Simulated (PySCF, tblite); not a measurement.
# C31H32F2O5S2: electronic excitations, NMR shifts

Wanted: electronic excitations, NMR shifts for C31H32F2O5S2 (`O=C(OC[C@]12C[C@H]3C[C@H](C[C@H](C3)C1)C2)C(F)(F)S(=O)(=O)[O-].c1ccc([S+](c2ccccc2)c2ccccc2)cc1`).

Programs: tblite 0.8.0 and PySCF 2.14.0, with routines of our own; each step states its level. All values are computed. Atoms count from 0.

## Step 1: The starting structure

72 atoms, charge 0, multiplicity 1; geometry from: force field, distance geometry or constructed start.

## Step 2: Optimising the geometry with GFN2-xTB

What the job is given:

```
{"job": {"kind": "relax", "xc": "GFN2-xTB", "basis": "xTB"}, "charge": 0, "multiplicity": 1}
O      3.110000     2.873300    -6.082300
C      1.884900     2.832300    -5.907200
O      1.038000     3.773600    -6.405500
C      1.672100     4.922500    -6.991400
C      0.616300     5.961100    -7.392600
C      1.315800     7.193000    -8.023000
C      0.285900     8.254600    -8.442100
C     -0.507600     8.700600    -7.200300
C     -1.235600     7.491600    -6.582400
C     -2.196800     6.887100    -7.621500
C     -1.405700     6.431000    -8.862700
C     -0.678400     7.639200    -9.470600
C     -0.371600     5.375300    -8.433600
C     -0.201700     6.431700    -6.170400
C      1.129600     1.712000    -5.214600
F     -0.048600     1.418700    -5.869700
F      1.843800     0.526500    -5.263800
S      0.841400     2.268100    -3.492500
O      2.173000     2.514200    -2.923800
O      0.035600     3.490700    -3.600500
O      0.127400     1.168000    -2.841600
C     -2.517100    -3.123600     1.262100
C     -2.607300    -1.740500     1.428900
C     -1.830700    -0.892600     0.640600
C     -0.931800    -1.400300    -0.303200
S      0.117000    -0.420800    -1.387000
C      1.627800    -0.354800    -0.394100
C      2.771500     0.150500    -1.027100
C      3.993900     0.232200    -0.357200
C      4.090300    -0.200100     0.967100
C      2.969200    -0.714800     1.604100
C      1.740600    -0.795500     0.930900
C     -0.539800     1.227700    -1.066100
C     -1.615900     1.631700    -1.861800
C     -2.198300     2.895000    -1.711500
C     -1.703300     3.773900    -0.752800
C     -0.628200     3.389400     0.042400
C     -0.044600     2.129200    -0.113800
C     -0.855900    -2.800200    -0.459600
C     -1.644100    -3.648700     0.320700
H      2.364900     5.353200    -6.250700
H      2.250000     4.591600    -7.861500
H      1.913700     6.890800    -8.898500
H      2.026800     7.631200    -7.304100
H      0.795100     9.117400    -8.875600
H      0.161400     9.150700    -6.467000
H     -1.235400     9.470200    -7.483200
H     -1.807100     7.820300    -5.700900
H     -2.948400     7.628400    -7.912700
H     -2.730300     6.037700    -7.185600
H     -2.090400     5.995500    -9.596300
H     -0.113500     7.333800   -10.364700
H     -1.406200     8.393200    -9.793700
H      0.178500     5.023900    -9.324900
H     -0.889100     4.500300    -8.025700
H      0.464800     6.851700    -5.403200
H     -0.716100     5.578700    -5.705100
H     -3.125200    -3.780000     1.868100
H     -3.298100    -1.329700     2.158500
H     -1.936800     0.180700     0.803700
H      2.713500     0.491800    -2.058800
H      4.870700     0.630500    -0.865800
H      5.039700    -0.139600     1.490900
H      3.037200    -1.055300     2.635300
H      0.902300    -1.201300     1.475700
H     -2.023000     0.962400    -2.620600
H     -3.034100     3.189300    -2.337600
H     -2.149700     4.752100    -0.620100
H     -0.237900     4.069300     0.788200
H      0.787300     1.872300     0.539300
H     -0.179500    -3.231000    -1.189900
H     -1.564900    -4.731600     0.188500
```

The run is started by

```sh
OMP_NUM_THREADS=8 python large_run.py task.json out
```

One launch serves the whole session: the jobs run in the order shown.

What it wrote:

```text
step      E/eV     max force
  0   -3236.38728    5.592
  1   -3237.24171    3.197
  2   -3237.61937    2.506
  3   -3237.94647    0.996
  4   -3238.04828    0.741
  5   -3238.10299    0.710
  6   -3238.15211    0.420
  7   -3238.18429    0.371
  8   -3238.20880    0.397
  9   -3238.23219    0.342
 10   -3238.25872    0.399
 11   -3238.28897    0.479
 12   -3238.31695    0.341
 13   -3238.34188    0.327
 14   -3238.36325    0.297
 15   -3238.38374    0.360
 16   -3238.40275    0.301
 17   -3238.41592    0.184
 18   -3238.42396    0.148
 19   -3238.43003    0.160
 20   -3238.43591    0.171
 21   -3238.44190    0.141
 22   -3238.44749    0.111
 23   -3238.45245    0.161
 24   -3238.45670    0.141
 25   -3238.45995    0.090
 26   -3238.46128    0.081
 27   -3238.46340    0.103
 28   -3238.46419    0.123
 29   -3238.46544    0.097
 30   -3238.46677    0.062
 31   -3238.46732    0.043
 32   -3238.46830    0.074
 33   -3238.46923    0.090
 34   -3238.47021    0.076
 35   -3238.47117    0.072
 36   -3238.47231    0.068
 37   -3238.47354    0.086
 38   -3238.47459    0.059
 39   -3238.47533    0.046
 40   -3238.47593    0.059
 41   -3238.47652    0.059
 42   -3238.47706    0.047
 43   -3238.47755    0.046
 44   -3238.47810    0.069
 45   -3238.47879    0.086
 46   -3238.47966    0.079
 47   -3238.48067    0.066
 48   -3238.48177    0.055
 49   -3238.48286    0.059
 50   -3238.48384    0.065
 51   -3238.48471    0.061
 52   -3238.48565    0.065
 53   -3238.48681    0.081
 54   -3238.48807    0.077
 55   -3238.48913    0.061
 56   -3238.48996    0.073
 57   -3238.49075    0.092
 58   -3238.49168    0.099
 59   -3238.49267    0.064
 60   -3238.49356    0.046
 61   -3238.49432    0.058
 62   -3238.49508    0.085
 63   -3238.49588    0.078
 64   -3238.49673    0.058
 65   -3238.49759    0.044
 66   -3238.49845    0.074
 67   -3238.49927    0.081
 68   -3238.49999    0.053
 69   -3238.50063    0.041
 70   -3238.50127    0.058
 71   -3238.50193    0.067
 72   -3238.50257    0.058
 73   -3238.50314    0.040
 74   -3238.50369    0.039
 75   -3238.50425    0.067
 76   -3238.50485    0.061
 77   -3238.50545    0.041
 78   -3238.50606    0.043
 79   -3238.50673    0.053
 80   -3238.50736    0.069
 81   -3238.50786    0.046
 82   -3238.50826    0.032
 83   -3238.50866    0.044
 84   -3238.50917    0.051
 85   -3238.50975    0.053
 86   -3238.51033    0.044
 87   -3238.51094    0.042
 88   -3238.51166    0.067
 89   -3238.51255    0.071
 90   -3238.51349    0.059
 91   -3238.51441    0.054
 92   -3238.51536    0.071
 93   -3238.51632    0.075
 94   -3238.51716    0.047
 95   -3238.51780    0.041
 96   -3238.51840    0.047
 97   -3238.51905    0.070
 98   -3238.51996    0.066
 99   -3238.52091    0.057
100   -3238.52188    0.057
101   -3238.52309    0.081
102   -3238.52463    0.105
103   -3238.52647    0.092
104   -3238.52853    0.077
105   -3238.53062    0.084
106   -3238.53276    0.092
107   -3238.53502    0.096
108   -3238.53704    0.073
109   -3238.53923    0.100
110   -3238.54137    0.109
111   -3238.54402    0.085
112   -3238.54627    0.097
113   -3238.54902    0.107
114   -3238.55198    0.154
115   -3238.55522    0.155
116   -3238.55788    0.105
117   -3238.56000    0.152
118   -3238.56204    0.093
119   -3238.56486    0.093
120   -3238.56824    0.097
121   -3238.57134    0.169
122   -3238.57501    0.106
123   -3238.57840    0.104
124   -3238.58153    0.092
125   -3238.58436    0.087
126   -3238.58703    0.183
127   -3238.58999    0.137
128   -3238.59356    0.132
129   -3238.59890    0.124
130   -3238.60150    0.117
131   -3238.60456    0.104
132   -3238.60638    0.063
133   -3238.60780    0.065
134   -3238.60893    0.107
135   -3238.61009    0.059
136   -3238.61168    0.058
137   -3238.61361    0.087
138   -3238.61593    0.100
139   -3238.61830    0.103
140   -3238.62048    0.075
141   -3238.62260    0.099
142   -3238.62432    0.111
143   -3238.62616    0.076
144   -3238.62778    0.062
145   -3238.62951    0.062
146   -3238.63078    0.073
147   -3238.63235    0.064
148   -3238.63377    0.071
149   -3238.63553    0.082
150   -3238.63765    0.078
151   -3238.64034    0.098
152   -3238.64325    0.098
153   -3238.64667    0.084
154   -3238.65044    0.115
155   -3238.65483    0.100
156   -3238.65915    0.266
157   -3238.66336    0.116
158   -3238.66718    0.250
159   -3238.67097    0.147
160   -3238.67387    0.106
161   -3238.67701    0.100
162   -3238.68028    0.079
163   -3238.68318    0.098
164   -3238.68578    0.083
165   -3238.68845    0.085
166   -3238.69019    0.207
167   -3238.69072    0.453
168   -3238.69417    0.084
169   -3238.69613    0.071
170   -3238.69926    0.153
171   -3238.70121    0.085
172   -3238.70341    0.091
173   -3238.70600    0.070
174   -3238.70867    0.088
175   -3238.71128    0.088
176   -3238.71411    0.082
177   -3238.71739    0.087
178   -3238.72061    0.092
179   -3238.72406    0.113
180   -3238.72722    0.104
181   -3238.72993    0.236
182   -3238.73229    0.095
183   -3238.73466    0.073
184   -3238.73652    0.060
185   -3238.73797    0.060
186   -3238.73947    0.061
187   -3238.74114    0.071
188   -3238.74326    0.087
189   -3238.74531    0.084
190   -3238.74721    0.069
191   -3238.74921    0.070
192   -3238.75125    0.067
193   -3238.75344    0.076
194   -3238.75577    0.080
195   -3238.75826    0.089
196   -3238.76072    0.087
197   -3238.76303    0.089
198   -3238.76510    0.073
199   -3238.76715    0.062
200   -3238.76943    0.066
201   -3238.77134    0.092
202   -3238.77373    0.092
203   -3238.77596    0.076
204   -3238.77796    0.085
205   -3238.77980    0.071
206   -3238.78181    0.069
207   -3238.78403    0.075
208   -3238.78624    0.074
209   -3238.78827    0.077
210   -3238.79025    0.076
211   -3238.79224    0.059
212   -3238.79420    0.072
213   -3238.79573    0.063
214   -3238.79720    0.053
215   -3238.79846    0.045
216   -3238.79960    0.058
217   -3238.80056    0.066
218   -3238.80151    0.056
219   -3238.80255    0.050
220   -3238.80374    0.054
221   -3238.80492    0.046
222   -3238.80607    0.047
223   -3238.80709    0.041
224   -3238.80801    0.043
225   -3238.80876    0.047
226   -3238.80944    0.056
227   -3238.81010    0.057
228   -3238.81075    0.045
229   -3238.81136    0.035
230   -3238.81200    0.036
231   -3238.81272    0.039
232   -3238.81348    0.044
233   -3238.81425    0.049
234   -3238.81509    0.050
235   -3238.81598    0.062
236   -3238.81688    0.063
237   -3238.81768    0.054
238   -3238.81833    0.064
239   -3238.81892    0.053
240   -3238.81952    0.043
241   -3238.82009    0.036
242   -3238.82055    0.032
243   -3238.82094    0.032
244   -3238.82128    0.037
245   -3238.82164    0.029
246   -3238.82199    0.056
247   -3238.82234    0.038
248   -3238.82272    0.031
249   -3238.82317    0.026
250   -3238.82358    0.030
251   -3238.82389    0.032
252   -3238.82424    0.024
253   -3238.82458    0.031
254   -3238.82497    0.043
255   -3238.82539    0.043
256   -3238.82581    0.036
257   -3238.82615    0.026
258   -3238.82642    0.030
259   -3238.82666    0.026
260   -3238.82691    0.025
261   -3238.82721    0.027
262   -3238.82753    0.024
263   -3238.82784    0.021
264   -3238.82810    0.021
265   -3238.82831    0.020
266   -3238.82849    0.018
```

Step by step:

```
step  energy from step 0 (eV)  largest force (eV/Å)
   0                   0.0000                5.5917
   1                  -0.8544                3.1971
   2                  -1.2321                2.5060
   3                  -1.5592                0.9958
   4                  -1.6610                0.7405
   5                  -1.7157                0.7100
   6                  -1.7648                0.4202
   7                  -1.7970                0.3713
   8                  -1.8215                0.3966
  31                  -2.0800                0.0430
  54                  -2.1008                0.0770
  77                  -2.1182                0.0408
 100                  -2.1346                0.0577
 123                  -2.1911                0.1043
 146                  -2.2435                0.0732
 169                  -2.3088                0.0709
 192                  -2.3640                0.0675
 215                  -2.4112                0.0455
 238                  -2.4311                0.0632
 262                  -2.4403                0.0247
 263                  -2.4406                0.0209
 264                  -2.4408                0.0210
 265                  -2.4410                0.0209
 266                  -2.4412                0.0175
```

Distances of close pairs at the start and the end, largest changes first:

```
   bond  before (Å)  after (Å)  change (Å)
C14–S17       1.832      1.883      +0.051
  C1–O2       1.361      1.318      -0.043
  O0–C1       1.238      1.202      -0.037
C14–F16       1.385      1.350      -0.035
S17–O19       1.468      1.435      -0.033
S17–O18       1.469      1.437      -0.031
C24–S25       1.798      1.830      +0.031
C14–F15       1.380      1.349      -0.030
```

The next job starts from the end point, and lists it.

## Step 3: Electronic excitations: TDA wB97X-D/def2-SVP

What the job is given:

```
{"job": {"kind": "uv", "basis": "def2-SVP", "grid": 1, "kgrid": 0, "vcut": 1.5, "nstates": 6, "ntriplets": 2, "tda": true, "delta": ["ip_vertical"], "pop": true, "xc": "wB97X-D"}, "charge": 0, "multiplicity": 1}
O      3.702791     3.365874    -4.993339
C      2.713930     2.987108    -5.561117
O      1.947350     3.698019    -6.363240
C      2.252593     5.084316    -6.536223
C      0.950189     5.851312    -6.792407
C      1.272341     7.298089    -7.179024
C     -0.029866     8.054123    -7.447068
C     -0.895977     8.049740    -6.188228
C     -1.216850     6.606336    -5.801476
C     -1.976714     5.925779    -6.938064
C     -1.115802     5.938486    -8.199337
C     -0.788640     7.379213    -8.589022
C      0.180449     5.178501    -7.932595
C      0.084172     5.853332    -5.529845
C      2.090283     1.636339    -5.352128
F      1.386107     1.178891    -6.408211
F      2.969415     0.668575    -5.016033
S      0.909137     1.865200    -3.903592
O      1.767210     2.159710    -2.788875
O      0.011318     2.912245    -4.301293
O      0.264815     0.543347    -3.812242
C     -2.194549    -2.144469     1.971359
C     -2.309611    -0.774604     1.807543
C     -1.803260    -0.160700     0.672815
C     -1.173064    -0.925262    -0.294017
S     -0.472728    -0.259586    -1.847814
C      1.227395    -0.188155    -1.264797
C      2.210866    -0.599904    -2.146876
C      3.536856    -0.539929    -1.758975
C      3.870797    -0.085039    -0.494518
C      2.876171     0.289531     0.392708
C      1.544606     0.232701     0.015715
C     -1.128414     1.413206    -1.763205
C     -2.347219     1.592890    -2.398404
C     -2.901374     2.858015    -2.461566
C     -2.234515     3.932182    -1.896976
C     -1.020011     3.738378    -1.264179
C     -0.454314     2.475226    -1.191506
C     -1.064374    -2.299114    -0.135913
C     -1.571923    -2.908235     0.997185
H      2.765729     5.448005    -5.640635
H      2.931778     5.174320    -7.392367
H      1.902379     7.318114    -8.071950
H      1.823576     7.782772    -6.369536
H      0.204828     9.088300    -7.725607
H     -0.366430     8.543898    -5.370230
H     -1.819601     8.603754    -6.372428
H     -1.832460     6.596780    -4.895149
H     -2.919294     6.446587    -7.125319
H     -2.206251     4.896777    -6.656320
H     -1.657662     5.453184    -9.019221
H     -0.178926     7.388829    -9.495545
H     -1.709920     7.927726    -8.797907
H      0.796633     5.162180    -8.835265
H     -0.039872     4.148767    -7.650741
H      0.627699     6.341365    -4.716297
H     -0.124945     4.828029    -5.221666
H     -2.590750    -2.617828     2.856688
H     -2.798959    -0.176993     2.561719
H     -1.904856     0.906298     0.543403
H      1.935865    -0.926596    -3.135052
H      4.306050    -0.833924    -2.455444
H      4.907396    -0.022760    -0.198858
H      3.132565     0.637462     1.382300
H      0.772521     0.510947     0.717530
H     -2.840390     0.749580    -2.856481
H     -3.841988     3.005722    -2.969588
H     -2.656412     4.923640    -1.959561
H     -0.489622     4.576735    -0.840058
H      0.511286     2.346016    -0.732638
H     -0.581167    -2.881152    -0.905848
H     -1.486868    -3.977307     1.115465
```

Level: TDA wB97X-D/def2-SVP, vertical, gas phase, core orbitals frozen in the response, virtual orbitals cut by energy.

What it wrote:

```text
start: PBE on a coarse grid of 59602 points
cycle   1  E = -2567.2155858728  dE =  7.084e+00  |g| = 2.098e+00  |ddm| = 1.127e+01
cycle   2  E = -2560.3798536876  dE =  6.836e+00  |g| = 5.690e+00  |ddm| = 1.092e+01
cycle   3  E = -2567.7742937557  dE = -7.394e+00  |g| = 1.196e+00  |ddm| = 9.976e+00
cycle   4  E = -2568.0803526056  dE = -3.061e-01  |g| = 5.365e-01  |ddm| = 2.258e+00
cycle   5  E = -2568.1089422084  dE = -2.859e-02  |g| = 4.036e-01  |ddm| = 1.084e+00
cycle   6  E = -2568.1476703414  dE = -3.873e-02  |g| = 8.878e-02  |ddm| = 5.819e-01
cycle   7  E = -2568.1492652673  dE = -1.595e-03  |g| = 3.463e-02  |ddm| = 1.600e-01
cycle   8  E = -2568.1495222389  dE = -2.570e-04  |g| = 1.337e-02  |ddm| = 5.473e-02
cycle   9  E = -2568.1495682094  dE = -4.597e-05  |g| = 4.605e-03  |ddm| = 2.187e-02
final grid: 255621 points
cycle  10  E = -2570.4882389324  dE = -2.810e-02  |g| = 1.404e-01  |ddm| = 1.712e+00
cycle  11  E = -2570.4875972568  dE =  6.417e-04  |g| = 1.643e-01  |ddm| = 3.419e-01
cycle  12  E = -2570.4924899109  dE = -4.893e-03  |g| = 1.751e-02  |ddm| = 1.536e-01
cycle  13  E = -2570.4925535900  dE = -6.368e-05  |g| = 1.110e-02  |ddm| = 3.660e-02
cycle  14  E = -2570.4925783331  dE = -2.474e-05  |g| = 2.959e-03  |ddm| = 1.552e-02
cycle  15  E = -2570.4925781371  dE =  1.960e-07  |g| = 7.305e-04  |ddm| = 4.141e-03
cycle  16  E = -2570.4925806973  dE = -2.560e-06  |g| = 3.631e-04  |ddm| = 1.786e-03
cycle  17  E = -2570.4925790437  dE =  1.654e-06  |g| = 1.379e-04  |ddm| = 8.302e-04
cycle  18  E = -2570.4925822058  dE = -3.162e-06  |g| = 4.970e-05  |ddm| = 5.424e-04
converged SCF energy = -2570.4925822058
Vertical ionisation energy (delta-SCF) = 8.6832 eV   <S^2> = 0.758

Static polarisability (au): isotropic 352.035, principal 288.752 358.640 408.714

Singlet excitations
state   eV       nm        f      main configurations
  1   5.3892    230.1   0.02216   H-7->L 0.15, H-2->L 0.10
  2   5.4819    226.2   0.00909   H-8->L+5 0.11, H-5->L+1 0.10, H-5->L+3 0.10
  3   5.5434    223.7   0.00966   H-10->L 0.17, H-10->L+1 0.16
  4   5.5744    222.4   0.04873   H->L+6 0.23, H-9->L+6 0.15, H-8->L+6 0.14
  5   5.5889    221.8   0.02783   H->L 0.21, H-1->L+1 0.20, H-1->L 0.18
  6   5.8164    213.2   0.08895   H->L 0.25, H-2->L 0.15, H->L+3 0.09

Triplet excitations (Tamm-Dancoff, eV): 4.0460 4.1104
```

Wall time 3 min (8 threads of Intel Xeon Platinum 8259CL at 2.50GHz, shared host); peak memory 6.1 GiB.

The orbitals next to the gap, with their largest atomic shares:

```
orbital     eV                         atoms
 HOMO−4  -9.35       C10 8 %, C9 8 %, C4 8 %
 HOMO−3  -9.32        C8 7 %, C7 7 %, C4 7 %
 HOMO−2  -9.22  C27 10 %, C26 10 %, C30 10 %
 HOMO−1  -8.88  O18 28 %, O19 24 %, O20 18 %
   HOMO  -8.81  O18 22 %, O19 17 %, O20 15 %
   LUMO   0.27  C21 13 %, C24 13 %, C29 11 %
 LUMO+1   0.50  C38 12 %, C22 11 %, C24 10 %
 LUMO+2   0.74  C39 17 %, C23 16 %, C22 14 %
 LUMO+3   1.04   C32 17 %, C35 16 %, C37 7 %
```

With each of the 6 states as a Gaussian band of 0.4 eV half-width at 1/e, the curve within the window shown has maxima at 219 nm (ε 7,300) L/(mol cm). Beyond the last state computed it falls off for lack of states. The curve at chosen wavelengths:

nm, ε (L/mol/cm) and a bar:
```
      203       2678 ##########
      205       3437 ##############
      207       4235 #################
      210       5399 ######################
      212       6081 #########################
      214       6637 ###########################
      216       7034 #############################
      219       7293 ##############################
      221       7238 ##############################
      223       7016 #############################
      225       6650 ###########################
      228       5900 ########################
      230       5313 ######################
      232       4694 ###################
      234       4073 ################
      237       3188 #############
      239       2652 ##########
      241       2172 ########
      243       1753 #######
      246       1237 ####
      248        964 ###
      250        741 ##
      252        563 ##
      255        365 #
      257        270 
      259        197
```

Ground-state properties from the same run:

```
           property  computed
  dipole moment (D)      8.75
polarisability (Å³)     52.17
 HOMO–LUMO gap (eV)      9.08
      −ε(HOMO) (eV)      8.81
```

[end of part 1 of 2]
